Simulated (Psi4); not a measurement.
**CHBrF (SMILES F[CH]Br): UM06-L/def2-SVPD (sweep point 2)**

What is the energy change on altering one bond length of CHBrF at UM06-L/def2-SVPD (sweep point 2)? 

Program for the calculation: Psi4 1.11.

2 further runs of the same task are left out: 1 that didn't finish, 1 set aside as unsound or not needed.

## (1) Starting point

CHBrF: 4 atoms, total charge 0, spin state doublet. As SMILES, `F[CH]Br`. Geometry: relaxed at PBE0-D4/def2-TZVP.

Bond lengths: F1–C2 1.322 Å, C2–Br3 1.863 Å, C2–H4 1.086 Å. Angles: F1–C2–Br3 115.3°, F1–C2–H4 114.5°, Br3–C2–H4 116.6°.

## (2) A single-point energy at UM06-L/def2-SVPD (sweep point 2)

job.in

```
memory 1600 MB

molecule geom {
  0 2
  F     -0.273300    -1.047600     0.789100
  C      0.224500    -0.188500    -0.084400
  Br    -1.030200     0.869300    -0.965500
  H      1.134400     0.306500     0.240500
  symmetry c1
}

set reference uks
set puream true
set scf_type pk
set dft_radial_points 99
set dft_spherical_points 590
set maxiter 150

E, wfn = energy('m06-l/def2-SVPD', return_wfn=True)
```

Launch:

```
$ psi4 -i job.in -o job.out -n 1
```

job.out:

```text
[...]
  Running in c1 symmetry.
[...]
  Nuclear repulsion =  155.414723972861935
[...]
  Multiplicity = 2
[...]
  Nalpha       = 26
  Nbeta        = 25
[...]
    Number of basis functions: 92
[...]
   @UKS iter   1: -2711.78820419410977   -1.27000e+00   1.53002e-02 DIIS/ADIIS
[...]
   @UKS iter   9: -2712.10728076404848   -5.67043e-08   9.94251e-07 DIIS
[...]
   @S^2 Observed:                7.550078390E-01
[...]
    Orbital Energies [Eh]
    ---------------------
    Alpha Occupied:
       1A   -482.101039     2A    -62.378553     3A    -56.103045
       4A    -56.099470     5A    -56.098904     6A    -24.560111
       7A    -10.198339     8A     -8.721302     9A     -6.499409
      10A     -6.485671    11A     -6.484271    12A     -2.570281
      13A     -2.567322    14A     -2.566346    15A     -2.555931
      16A     -2.555902    17A     -1.232051    18A     -0.795076
      19A     -0.636482    20A     -0.517957    21A     -0.477437
      22A     -0.466458    23A     -0.361036    24A     -0.316274
      25A     -0.291939    26A     -0.197343
    Alpha Virtual:
[...]
  @UKS Final Energy: -2712.10728076404848
   => Energetics <=
    Nuclear Repulsion Energy =            155.4147239728619354
    One-Electron Energy =               -4081.7391077977999885
    Two-Electron Energy =                1321.6684076285569063
    DFT Exchange-Correlation Energy =    -107.4513045676673642
    Empirical Dispersion Energy =           0.0000000000000000
    VV10 Nonlocal Energy =                  0.0000000000000000
    Total Energy =                      -2712.1072807640484825
[...]
 Multipole Moments:
 ------------------------------------------------------------------------------------
     Multipole            Electronic (a.u.)      Nuclear  (a.u.)        Total (a.u.)
 ------------------------------------------------------------------------------------
 L = 1.  Multiply by 2.5417464519 to convert [e a0] to [Debye]
 Dipole X            :         -3.3995915            3.7188110            0.3192195
 Dipole Y            :          2.7382878           -2.4958808            0.2424069
 Dipole Z            :         -2.8753960            2.9056500            0.0302540
 Magnitude           :                                                    0.4019670
[...]
```

Wall time 31 s (1 thread of Intel Xeon Platinum 8259CL at 2.50GHz (Skylake/Cascade Lake), shared host); peak memory 0.79 GiB.

## (3) The distorted shape, same level

job.dat

```
memory 1600 MB

molecule {
  0 2
  F     -0.671540    -1.734880     1.487900
  C      0.224500    -0.188500    -0.084400
  Br    -1.030200     0.869300    -0.965500
  H      1.134400     0.306500     0.240500
  symmetry c1
}

set {
  basis                def2-SVPD
  reference            uks
  puream               true
  scf_type             pk
  dft_radial_points    99
  dft_spherical_points 590
  maxiter              150
}

E = energy('m06-l')
```

Launch:

```
$ psi4 job.dat job.out -n 1
```

job.out:

```text
[...]
  Running in c1 symmetry.
[...]
  Nuclear repulsion =  129.824651236950416
[...]
  Multiplicity = 2
[...]
  Nalpha       = 26
  Nbeta        = 25
[...]
    Number of basis functions: 92
[...]
   @UKS iter   1: -2711.50920305702857   -1.48477e+00   1.59295e-02 ADIIS/DIIS
[...]
   @UKS iter  20: -2711.97051892722993   -1.66724e-08   7.62100e-07 DIIS
[...]
   @S^2 Observed:                9.293554874E-01
[...]
    Orbital Energies [Eh]
    ---------------------
    Alpha Occupied:
       1A   -482.164047     2A    -62.440781     3A    -56.165104
       4A    -56.162198     5A    -56.161016     6A    -24.452796
       7A    -10.230767     8A     -8.782450     9A     -6.559532
      10A     -6.548866    11A     -6.544456    12A     -2.630975
      13A     -2.629145    14A     -2.625964    15A     -2.617917
      16A     -2.617641    17A     -1.037289    18A     -0.843123
      19A     -0.642706    20A     -0.461378    21A     -0.378054
      22A     -0.369042    23A     -0.335688    24A     -0.295543
      25A     -0.294097    26A     -0.268243
    Alpha Virtual:
[...]
  @UKS Final Energy: -2711.97051892722993
   => Energetics <=
    Nuclear Repulsion Energy =            129.8246512369504160
    One-Electron Energy =               -4029.7012927691889672
    Two-Electron Energy =                1295.1606294875546155
    DFT Exchange-Correlation Energy =    -107.2545068825459964
    Empirical Dispersion Energy =           0.0000000000000000
    VV10 Nonlocal Energy =                  0.0000000000000000
    Total Energy =                      -2711.9705189272299322
[...]
 Multipole Moments:
 ------------------------------------------------------------------------------------
     Multipole            Electronic (a.u.)      Nuclear  (a.u.)        Total (a.u.)
 ------------------------------------------------------------------------------------
 L = 1.  Multiply by 2.5417464519 to convert [e a0] to [Debye]
 Dipole X            :         -3.0847753            3.5193304            0.4345550
 Dipole Y            :          4.4285654           -2.8401432            1.5884222
 Dipole Z            :         -4.4523521            3.2556828           -1.1966693
 Magnitude           :                                                    2.0356671
[...]
```

Wall time 55 s (1 thread of Intel Xeon Platinum 8259CL at 2.50GHz (Skylake/Cascade Lake), shared host); peak memory 0.77 GiB.

## (4) Outcome

Level: UM06-L/def2-SVPD (sweep point 2).

```
                                                         quantity           value
                                        first shape: total energy  -2712.10728 Eh
                                       first shape: dipole moment          1.02 D
                  first shape: HOMO energy (highest over α and β)        -5.37 eV
                   first shape: LUMO energy (lowest over α and β)        -2.92 eV
                                                first shape: ⟨S²⟩           0.755
                                    distorted shape: total energy  -2711.97052 Eh
                                   distorted shape: dipole moment          5.17 D
              distorted shape: HOMO energy (highest over α and β)        -7.30 eV
               distorted shape: LUMO energy (lowest over α and β)        -5.24 eV
                                            distorted shape: ⟨S²⟩           0.929
energy change with the F1–C2 bond stretched from 1.322 to 2.380 Å        3.721 eV
```

In words: With the F1–C2 bond stretched from 1.322 to 2.380 Å the energy rises by 3.72 eV (359 kJ/mol). The first shape isn't relaxed at this level, so the change isn't measured from a minimum. ⟨S²⟩ (distorted shape) is 0.93 where a pure doublet has 0.75: the reference is spin-contaminated.
